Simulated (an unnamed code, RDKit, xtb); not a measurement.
**C3H12Si3: which of the isomers drawn lies lowest?**

Which of a sample of isomers of C3H12Si3 is the most stable in the gas at 298.15 K, and what are its properties? The sample is small against all isomers, and the most stable one of this formula need not be in it.

Plan: many cheap relaxations first (GFN2-xTB), then density-functional screening, relaxation at B3LYP/def2-SVP, vibrations (at GFN2-xTB) and a final energy. The numbers are computed, not measured.

### 1 Drawing up candidates

Isomers were taken from a list of plausible structures; this is a sample, not all of them. That gives 5 candidates.

Candidates are built by distance geometry, with a force field where one applies, in up to four conformers (letters a to d).

### 2 First filter: tight binding

All 18 starts are relaxed the same way. One of them, c028b (taken from a list of positional isomers, embedded by distance geometry and MMFF94), in full:

Contents of start.xyz:

```xyz
18
c028b
C     -2.004189    -2.046922    -0.656328
C     -2.375832    -0.844772    -0.209737
C     -0.368935     2.449854     0.140215
Si    -2.808319     0.571184    -1.338426
Si    -0.934458     2.005646    -1.495727
Si     0.633920     0.845253    -2.677943
H     -1.797336    -2.800169     0.100712
H     -1.854840    -2.339050    -1.710160
H     -2.522030    -0.601728     0.813343
H     -3.184023     0.097498    -2.697026
H     -3.921071     1.329565    -0.784973
H     -1.368019     3.247563    -2.249563
H     -1.139788     2.982820     0.767981
H     -0.042233     1.545235     0.772104
H      0.503906     3.123090     0.142435
H      1.800062     1.710944    -2.851192
H      0.099166     0.429001    -4.041083
H      1.018140    -0.402889    -1.920337
```

On the command line:

```sh
$ xtb start.xyz --gfn 2 --opt
```

Log, cut to the lines that bear on the results:

```text
* xtb version 6.7.1
[...]
          :  # basis functions                  54          :
[...]
          :  # electrons                        36          :
[...]
          :  Hamiltonian                  GFN2-xTB          :
[...]
          :  net charge                          0          :
          :  unpaired electrons                  0          :
[...]
   *** convergence criteria satisfied after 15 iterations ***
[...]
   *** GEOMETRY OPTIMIZATION CONVERGED AFTER 12 ITERATIONS ***
[...]
   *** convergence criteria satisfied after 3 iterations ***
[...]
         ::                     SUMMARY                     ::
         :::::::::::::::::::::::::::::::::::::::::::::::::::::
         :: total energy             -17.650365839083 Eh    ::
         :: gradient norm              0.000845032740 Eh/a0 ::
         :: HOMO-LUMO gap              3.362532384697 eV    ::
         ::.................................................::
         :: SCC energy               -17.897372646554 Eh    ::
         :: -> isotropic ES            0.028449965564 Eh    ::
         :: -> anisotropic ES          0.004068378129 Eh    ::
         :: -> anisotropic XC          0.013133852134 Eh    ::
         :: -> dispersion             -0.014095824117 Eh    ::
         :: repulsion energy           0.247006807471 Eh    ::
         :: add. restraining           0.000000000000 Eh    ::
         :: total charge               0.000000000000 e     ::
         :::::::::::::::::::::::::::::::::::::::::::::::::::::
[...]
        18        2.0000           -0.3510867              -9.5536 (HOMO)
        19                         -0.2275159              -6.1910 (LUMO)
[...]
     #   Z          covCN         q      C6AA      α(0)
     1   6 C        2.849    -0.081    30.031     8.981
     2   6 C        2.783    -0.142    31.636     9.213
     3   6 C        3.648    -0.202    24.868     7.165
     4  14 Si       3.663     0.368   100.733    19.236
     5  14 Si       3.660     0.302   102.474    19.403
     6  14 Si       3.691     0.362   100.673    19.219
     7   1 H        0.926     0.027     2.632     2.537
     8   1 H        0.926     0.020     2.736     2.587
     9   1 H        0.925     0.017     2.773     2.604
    10   1 H        0.917    -0.122     6.384     3.952
    11   1 H        0.916    -0.103     5.669     3.724
    12   1 H        0.913    -0.126     6.559     4.006
    13   1 H        0.925     0.018     2.759     2.598
    14   1 H        0.925     0.012     2.862     2.646
[...]
     #   Z sym  total        # sym  WBO       # sym  WBO       # sym  WBO
 ---------------------------------------------------------------------------
     1   6 C    3.991 --     2 C    1.993     8 H    0.982     7 H    0.974
     2   6 C    3.964 --     1 C    1.993     9 H    0.977     4 Si   0.908
     3   6 C    3.970 --    14 H    0.993    15 H    0.992    13 H    0.992
                             5 Si   0.906
     4  14 Si   3.666 --     2 C    0.908    10 H    0.891    11 H    0.888
                             5 Si   0.823
     5  14 Si   3.674 --     3 C    0.906    12 H    0.887     6 Si   0.845
                             4 Si   0.823
     6  14 Si   3.666 --    17 H    0.900    18 H    0.898    16 H    0.898
                             5 Si   0.845
     7   1 H    0.999 --     1 C    0.974
     8   1 H    1.000 --     1 C    0.982
     9   1 H    1.000 --     2 C    0.977
[...]
molecular dipole:
                 x           y           z       tot (Debye)
 q only:       -0.104       0.293      -0.211
   full:        0.074       0.151       0.182       0.629
molecular quadrupole (traceless):
[...]
          | TOTAL ENERGY              -17.650365839083 Eh   |
          | GRADIENT NORM               0.000845032740 Eh/α |
          | HOMO-LUMO GAP               3.362532384697 eV   |
           -------------------------------------------------
[...]
```

### 3 What the search left

18 of the 18 relaxations converged. 18 distinct structures remain:

| label | start | SMILES after | spin | energy (kcal/mol) |
| --- | --- | --- | --- | --- |
| c713a | drawn | C=C[SiH2][SiH2][SiH2]C | singlet | 0.0 |
| c026d | drawn | C=C[Si@@H]([SiH3])[SiH2]C | singlet | 0.1 |
| c570b | drawn | C=C[Si](C)([SiH3])[SiH3] | singlet | 0.1 |
| c026b | drawn | C=C[Si@@H]([SiH3])[SiH2]C | singlet | 0.1 |
| c643c | drawn | C=C[Si@@H](C)[SiH2][SiH3] | singlet | 0.1 |
| c570a | drawn | C=C[Si](C)([SiH3])[SiH3] | singlet | 0.1 |
| c026c | drawn | C=C[Si@@H]([SiH3])[SiH2]C | singlet | 0.3 |
| c713c | drawn | C=C[SiH2][SiH2][SiH2]C | singlet | 0.4 |
| c026a | drawn | C=C[Si@@H]([SiH3])[SiH2]C | singlet | 0.5 |
| c028b | drawn | C=C[SiH2][Si@@H](C)[SiH3] | singlet | 0.5 |
| c028c | drawn | C=C[SiH2][Si@@H](C)[SiH3] | singlet | 0.5 |
| c028d | drawn | C=C[SiH2][Si@@H](C)[SiH3] | singlet | 0.5 |
| c643d | drawn | C=C[Si@@H](C)[SiH2][SiH3] | singlet | 0.7 |
| c643b | drawn | C=C[Si@@H](C)[SiH2][SiH3] | singlet | 0.7 |
| c643a | drawn | C=C[Si@@H](C)[SiH2][SiH3] | singlet | 0.7 |
| c713b | drawn | C=C[SiH2][SiH2][SiH2]C | singlet | 0.9 |
| c028a | drawn | C=C[SiH2][Si@@H](C)[SiH3] | singlet | 0.9 |
| c713d | drawn | C=C[SiH2][SiH2][SiH2]C | singlet | 1.0 |

### 4 Single points on the low minima

A choice of the minima (the low ones first, few conformers of a pattern, up to a cap) and the lowest that fell apart get a single point at r2SCAN-D4/def2-SVP on the tight-binding geometry, and one at HF/STO-3G for comparison. Some singlets are also tried as triplets at the same geometry (label ending in t). Within 40 kcal/mol but not screened, among others: c026c, c026a, c028d, c643b, c643a, c713b, c028a, c713d. The first, c713a:

Contents of input.yaml:

```yaml
crystal:
  periodic: [false, false, false]
  atoms:
    - symbol: C
      position_ang: [0.163580, 2.172204, -0.694534]
    - symbol: C
      position_ang: [1.091377, 1.306038, -0.320952]
    - symbol: C
      position_ang: [-1.997188, 0.488850, 2.032746]
    - symbol: Si
      position_ang: [1.140210, -0.507480, -0.828711]
    - symbol: Si
      position_ang: [0.307445, -1.815689, 0.902980]
    - symbol: Si
      position_ang: [-1.872512, -1.343592, 1.544340]
    - symbol: H
      position_ang: [0.153202, 3.201169, -0.365226]
    - symbol: H
      position_ang: [-0.634125, 1.888627, -1.362993]
    - symbol: H
      position_ang: [1.868079, 1.651405, 0.351513]
    - symbol: H
      position_ang: [0.337446, -0.642279, -2.053009]
    - symbol: H
      position_ang: [2.531906, -0.788759, -1.213297]
    - symbol: H
      position_ang: [1.207946, -1.710597, 2.065966]
    - symbol: H
      position_ang: [0.422912, -3.234727, 0.526579]
    - symbol: H
      position_ang: [-2.377953, -2.133691, 2.677493]
    - symbol: H
      position_ang: [-2.829983, -1.573254, 0.449939]
    - symbol: H
      position_ang: [-1.356163, 0.713330, 2.880891]
    - symbol: H
      position_ang: [-3.011009, 0.763578, 2.308142]
    - symbol: H
      position_ang: [-1.691215, 1.135445, 1.214457]
basis:
  gaussian: {orbitals: def2-SVP}
scf: {lower_state_search: "off"}
hamiltonian: {xc: r2scan, dispersion: d4}
output: {orbitals: {seedname: orbitals}}
```

On the command line:

```sh
$ dft run input.yaml --threads 2 --pin off --max-ram 5220MiB --events-out events.jsonl --progress --plain --runs-dir runs
```

Log, cut to the lines that bear on the results:

```text
Warning: RAYON_NUM_THREADS=2 ignored (pool sized by the plan → 2); use --threads N
Functional definition: r2SCAN
  name "r2SCAN"
[...]
1758 factors; their error is unknown
[...]
mean field -26924.84587764 eV, -989.4698356872 hartree, gradient 5.1e-6 eV, S^2 0.000000; 0 other end points of the search recorded, 0 dependent functions left out
reference -26924.84589136 eV, -989.4698361915 hartree; 36, 36 occupied and 120, 120 virtual orbitals, 1758 factors
Total energy: -26924.97584204 eV, -989.4746117909 hartree
Checks for a lower state left out: stability, starts, cluster_reference, orbital_swaps, neighbouring_geometries, increment
```

Run time: 5.4 s. Hardware: 2 threads of AMD EPYC (Zen 3), shared host; peak memory 0.22 GiB.

Relative energies in kcal/mol, each column from its lowest structure that stays in one piece:

| label | SMILES | spin | GFN2-xTB | HF/STO-3G | r2SCAN-D4/def2-SVP |
| --- | --- | --- | --- | --- | --- |
| c643d | C=C[Si@@H](C)[SiH2][SiH3] | singlet | 0.7 | 0.0 | 0.0 |
| c643c | C=C[Si@@H](C)[SiH2][SiH3] | singlet | 0.1 | 0.7 | 0.3 |
| c570a | C=C[Si](C)([SiH3])[SiH3] | singlet | 0.1 | 1.5 | 0.6 |
| c713a | C=C[SiH2][SiH2][SiH2]C | singlet | 0.0 | 1.1 | 0.9 |
| c026b | C=C[Si@@H]([SiH3])[SiH2]C | singlet | 0.1 | 1.1 | 1.3 |
| c713c | C=C[SiH2][SiH2][SiH2]C | singlet | 0.4 | 1.2 | 1.4 |
| c028c | C=C[SiH2][Si@@H](C)[SiH3] | singlet | 0.5 | 1.9 | 1.5 |
| c570b | C=C[Si](C)([SiH3])[SiH3] | singlet | 0.1 | 2.1 | 1.7 |
| c028b | C=C[SiH2][Si@@H](C)[SiH3] | singlet | 0.5 | 1.9 | 1.9 |
| c026d | C=C[Si@@H]([SiH3])[SiH2]C | singlet | 0.1 | 1.9 | 1.9 |
| c570at | C=C[Si](C)([SiH3])[SiH3] | triplet | – | – | 92.8 |
| c643dt | C=C[Si@@H](C)[SiH2][SiH3] | triplet | – | – | 93.9 |

### 5 Refinement at B3LYP/def2-SVP

5 candidates are relaxed at B3LYP/def2-SVP (chosen among the lowest in one piece, one conformer a pattern). The first, c643d:

Contents of input.yaml:

```yaml
crystal:
  periodic: [false, false, false]
  atoms:
    - {symbol: C, position_ang: [-0.333132, -0.239521, 2.115628]}
    - {symbol: C, position_ang: [0.160432, -0.602756, 0.942451]}
    - {symbol: C, position_ang: [-2.283061, -2.437118, 0.419751]}
    - {symbol: Si, position_ang: [-0.723442, -1.659619, -0.347884]}
    - {symbol: Si, position_ang: [-1.212231, -0.341452, -2.205829]}
    - {symbol: Si, position_ang: [0.535884, 0.940263, -3.009150]}
    - {symbol: H, position_ang: [0.208148, 0.387153, 2.809852]}
    - {symbol: H, position_ang: [-1.310784, -0.556348, 2.440521]}
    - {symbol: H, position_ang: [1.150055, -0.249569, 0.675761]}
    - {symbol: H, position_ang: [0.204834, -2.765157, -0.667331]}
    - {symbol: H, position_ang: [-2.056013, -3.000431, 1.320714]}
    - {symbol: H, position_ang: [-2.758002, -3.116375, -0.282279]}
    - {symbol: H, position_ang: [-3.014101, -1.676114, 0.679124]}
    - {symbol: H, position_ang: [-2.361106, 0.534815, -1.908508]}
    - {symbol: H, position_ang: [-1.732695, -1.198062, -3.287026]}
    - {symbol: H, position_ang: [1.632772, 0.104778, -3.507584]}
    - {symbol: H, position_ang: [1.111004, 1.784949, -1.957679]}
    - {symbol: H, position_ang: [0.182439, 1.843623, -4.106827]}
basis:
  gaussian:
    orbitals: def2-SVP
hamiltonian:
  xc: {name: B3LYP}
scf:
  lower_state_search: "off"
relax:
  f_tol: 0.006
```

On the command line:

```sh
$ dft run input.yaml --threads 2 --pin off --max-ram 5220MiB --events-out events.jsonl --progress --plain --runs-dir runs
```

Log, cut to the lines that bear on the results:

```text
Warning: RAYON_NUM_THREADS=2 ignored (pool sized by the plan → 2); use --threads N
[...]
Functional definition: B3LYP
  name "B3LYP"
[...]
1677 factors; integrals over basis functions are off by at most 3.9e-4 eV
[...]
mean field -26931.00609146 eV, -989.6962193696 hartree, gradient 2.7e-6 eV, S^2 0.000000; 0 other end points of the search recorded, 0 dependent functions left out
[...]
reference -26931.00643615 eV, -989.6962320366 hartree; 36, 36 occupied and 120, 120 virtual orbitals, 1677 factors
relax step   1: F+E_penalty+E_count = -26931.00609146 eV  Δ(F+E_penalty+E_count) = +0.000e0 eV  max|allowed force component| = 9.895e-1 eV/Å  Δτ_max = 0.0000 Å  (15 SCF iters, accepted)
[...]
relax step   6: F+E_penalty+E_count = -26931.15571769 eV  Δ(F+E_penalty+E_count) = -1.307e-4 eV  max|allowed force component| = 3.200e-2 eV/Å  Δτ_max = 0.0280 Å  (19 SCF iters, accepted)
[...]
Atom 9 at     0.280909    -2.608185    -0.785548 Å, force     0.000741    -0.001197    -0.000096 eV/Å
Atom 10 at    -1.968824    -3.099360     1.250898 Å, force     0.000463     0.000499    -0.001472 eV/Å
Atom 11 at    -2.683824    -3.132842    -0.382145 Å, force    -0.000220    -0.000640     0.000365 eV/Å
Atom 12 at    -3.009560    -1.756423     0.699929 Å, force     0.001008    -0.001245    -0.000208 eV/Å
Atom 13 at    -2.300551     0.760094    -1.788482 Å, force    -0.001252     0.000036     0.000514 eV/Å
Atom 14 at    -1.882409    -1.112790    -3.252062 Å, force    -0.000235    -0.000465    -0.000127 eV/Å
Atom 15 at     1.615318    -0.123481    -3.544918 Å, force    -0.000327     0.001677     0.000269 eV/Å
Atom 16 at     1.214219     1.749181    -2.064828 Å, force    -0.000190    -0.000617    -0.000397 eV/Å
Atom 17 at     0.195483     1.705580    -4.262839 Å, force     0.000308    -0.002503     0.003346 eV/Å
Dipole moment:    -0.094379    -0.068400     0.228393 e Å
Checks for a lower state left out: stability, starts, cluster_reference, orbital_swaps, neighbouring_geometries, increment
```

It took 2.8 min on 2 threads of AMD EPYC (Zen 3), shared host; peak memory 0.43 GiB.

Energy change by step (eV): 0.0000, -0.1283, -0.1445, -0.1479, -0.1495, -0.1496, -0.1505, -0.1507, -0.1508, -0.1510, -0.1511, -0.1511, -0.1512, -0.1513, -0.1513, -0.1513, -0.1513, -0.1514, -0.1514, -0.1514.

After the run. Some bond lengths: C1–C2 1.341 Å, C2–Si4 1.882 Å, C3–Si4 1.892 Å, Si4–Si5 2.368 Å, Si5–Si6 2.359 Å, C1–H7 1.096 Å, C1–H8 1.096 Å, C2–H9 1.099 Å, Si4–H10 1.498 Å, C3–H11 1.102 Å, C3–H12 1.102 Å, C3–H13 1.102 Å, Si5–H14 1.498 Å, Si5–H15 1.498 Å, Si6–H16 1.494 Å, Si6–H17 1.495 Å. Some angles: C1–C2–Si4 125.1°, C2–Si4–C3 111.5°, C2–Si4–Si5 109.4°, C3–Si4–Si5 111.1°, Si4–Si5–Si6 112.7°, C1–C2–H9 117.5°, Si4–C2–H9 117.4°, C2–C1–H7 122.1°, C2–C1–H8 122.2°, C2–Si4–H10 108.5°.

### 6 After refinement

| label | spin | r2SCAN-D4/def2-SVP (kcal/mol) | B3LYP/def2-SVP, relaxed (kcal/mol) | time |
| --- | --- | --- | --- | --- |
| c643d | singlet | 0.0 | 0.0 | 2.8 min |
| c713a | singlet | 0.9 | 0.1 | 3.3 min |
| c026b | singlet | 1.3 | 0.9 | 1.9 min |
| c570a | singlet | 0.6 | 0.9 | 84 s |
| c028c | singlet | 1.5 | 1.0 | 1.8 min |

c643d: Some bond lengths: C1–C2 1.341 Å, C2–Si4 1.882 Å, C3–Si4 1.892 Å, Si4–Si5 2.368 Å, Si5–Si6 2.359 Å, C1–H7 1.096 Å, C1–H8 1.096 Å, C2–H9 1.099 Å, Si4–H10 1.498 Å, C3–H11 1.102 Å, C3–H12 1.102 Å, C3–H13 1.102 Å, Si5–H14 1.498 Å, Si5–H15 1.498 Å, Si6–H16 1.494 Å, Si6–H17 1.495 Å. Some angles: C1–C2–Si4 125.1°, C2–Si4–C3 111.5°, C2–Si4–Si5 109.4°, C3–Si4–Si5 111.1°, Si4–Si5–Si6 112.7°, C1–C2–H9 117.5°, Si4–C2–H9 117.4°, C2–C1–H7 122.1°, C2–C1–H8 122.2°, C2–Si4–H10 108.5°.

c713a: Some bond lengths: C1–C2 1.342 Å, C2–Si4 1.881 Å, Si4–Si5 2.366 Å, C3–Si6 1.894 Å, Si5–Si6 2.363 Å, C1–H7 1.096 Å, C1–H8 1.096 Å, C2–H9 1.099 Å, Si4–H10 1.495 Å, Si4–H11 1.496 Å, Si5–H12 1.499 Å, Si5–H13 1.497 Å, Si6–H14 1.496 Å, Si6–H15 1.496 Å, C3–H16 1.102 Å, C3–H17 1.102 Å. Some angles: C1–C2–Si4 124.5°, C2–Si4–Si5 111.4°, Si4–Si5–Si6 112.6°, C3–Si6–Si5 111.9°, C1–C2–H9 117.8°, Si4–C2–H9 117.7°, C2–C1–H7 122.0°, C2–C1–H8 122.0°, C2–Si4–H10 108.6°, C2–Si4–H11 109.9°.

c026b: Some bond lengths: C1–C2 1.341 Å, C2–Si4 1.885 Å, Si4–Si5 2.365 Å, C3–Si6 1.896 Å, Si4–Si6 2.368 Å, C1–H7 1.096 Å, C1–H8 1.096 Å, C2–H9 1.099 Å, Si4–H10 1.498 Å, Si5–H11 1.496 Å, Si5–H12 1.495 Å, Si5–H13 1.494 Å, Si6–H14 1.496 Å, Si6–H15 1.497 Å, C3–H16 1.102 Å, C3–H17 1.102 Å. Some angles: C1–C2–Si4 124.7°, C2–Si4–Si5 109.9°, C2–Si4–Si6 111.0°, Si5–Si4–Si6 110.0°, C3–Si6–Si4 112.1°, C1–C2–H9 117.7°, Si4–C2–H9 117.6°, C2–C1–H7 122.0°, C2–C1–H8 122.0°, C2–Si4–H10 108.3°.

c570a: Some bond lengths: C1–C2 1.341 Å, C2–Si4 1.886 Å, C3–Si4 1.899 Å, Si4–Si5 2.367 Å, Si4–Si6 2.367 Å, C1–H7 1.096 Å, C1–H8 1.096 Å, C2–H9 1.099 Å, C3–H10 1.102 Å, C3–H11 1.102 Å, C3–H12 1.101 Å, Si5–H13 1.495 Å, Si5–H14 1.496 Å, Si5–H15 1.496 Å, Si6–H16 1.495 Å, Si6–H17 1.496 Å. Some angles: C1–C2–Si4 125.2°, C2–Si4–C3 110.8°, C2–Si4–Si5 108.5°, C2–Si4–Si6 108.5°, C3–Si4–Si5 110.3°, C3–Si4–Si6 110.3°, Si5–Si4–Si6 108.3°, C1–C2–H9 117.6°, Si4–C2–H9 117.2°, C2–C1–H7 122.0°.

### 7 Harmonic analysis of the finalists

The lowest few go on as finalists. In this search the thermal terms come from GFN2-xTB at its own nearest minimum. The first, c643d:

Contents of start.xyz:

```xyz
18
c643d
C     -0.390100    -0.268263     2.217596
C      0.111044    -0.520882     0.999724
C     -2.238630    -2.476489     0.382257
Si    -0.713445    -1.594655    -0.307726
Si    -1.275331    -0.258789    -2.181054
Si     0.588285     0.863327    -3.092943
H      0.128525     0.373759     2.939015
H     -1.342648    -0.691202     2.556762
H      1.072539    -0.055521     0.740072
H      0.280909    -2.608185    -0.785548
H     -1.968824    -3.099360     1.250898
H     -2.683824    -3.132842    -0.382145
H     -3.009560    -1.756423     0.699929
H     -2.300551     0.760094    -1.788482
H     -1.882409    -1.112790    -3.252062
H      1.615318    -0.123481    -3.544918
H      1.214219     1.749181    -2.064828
H      0.195483     1.705580    -4.262839
```

On the command line:

```sh
$ xtb start.xyz --gfn 2 --ohess tight
```

Log, cut to the lines that bear on the results:

```text
* xtb version 6.7.1
[...]
          :  # basis functions                  54          :
[...]
          :  # electrons                        36          :
[...]
          :  Hamiltonian                  GFN2-xTB          :
[...]
          :  net charge                          0          :
          :  unpaired electrons                  0          :
[...]
   *** convergence criteria satisfied after 15 iterations ***
[...]
   *** GEOMETRY OPTIMIZATION CONVERGED AFTER 70 ITERATIONS ***
[...]
   *** convergence criteria satisfied after 3 iterations ***
[...]
         ::                     SUMMARY                     ::
         :::::::::::::::::::::::::::::::::::::::::::::::::::::
         :: total energy             -17.650321414446 Eh    ::
         :: gradient norm              0.000279974852 Eh/a0 ::
         :: HOMO-LUMO gap              3.428261812269 eV    ::
         ::.................................................::
         :: SCC energy               -17.898175867634 Eh    ::
         :: -> isotropic ES            0.027737390073 Eh    ::
         :: -> anisotropic ES          0.004396251160 Eh    ::
         :: -> anisotropic XC          0.013709430360 Eh    ::
         :: -> dispersion             -0.014005555844 Eh    ::
         :: repulsion energy           0.247854453188 Eh    ::
         :: add. restraining           0.000000000000 Eh    ::
         :: total charge              -0.000000000000 e     ::
         :::::::::::::::::::::::::::::::::::::::::::::::::::::
[...]
        18        2.0000           -0.3514711              -9.5640 (HOMO)
        19                         -0.2254847              -6.1358 (LUMO)
[...]
molecular dipole:
                 x           y           z       tot (Debye)
 q only:       -0.023      -0.168      -0.201
   full:       -0.160      -0.110       0.125       0.588
molecular quadrupole (traceless):
[...]
          | TOTAL ENERGY              -17.650321414472 Eh   |
          | TOTAL ENTHALPY            -17.510644954076 Eh   |
          | TOTAL FREE ENERGY         -17.562646472387 Eh   |
          | GRADIENT NORM               0.000279905315 Eh/α |
[...]
```

### 8 Zero-point energy and free-energy terms

As xtb prints them, at 298.15 K, with its own treatment of low modes:

| label | SMILES | spin | lowest mode (cm⁻¹) | zero-point (kcal/mol) | G − E (kcal/mol) |
| --- | --- | --- | --- | --- | --- |
| c643d | C=C[Si@@H](C)[SiH2][SiH3] | singlet | 6 | 79.3 | 55.0 |
| c713a | C=C[SiH2][SiH2][SiH2]C | singlet | 23 | 79.4 | 55.8 |
| c026b | C=C[Si@@H]([SiH3])[SiH2]C | singlet | 9 | 79.2 | 54.9 |
| c570a | C=C[Si](C)([SiH3])[SiH3] | singlet | 27 | 79.1 | 54.8 |
| c028c | C=C[SiH2][Si@@H](C)[SiH3] | singlet | 12 | 79.2 | 55.0 |

[end of part 1 of 2]
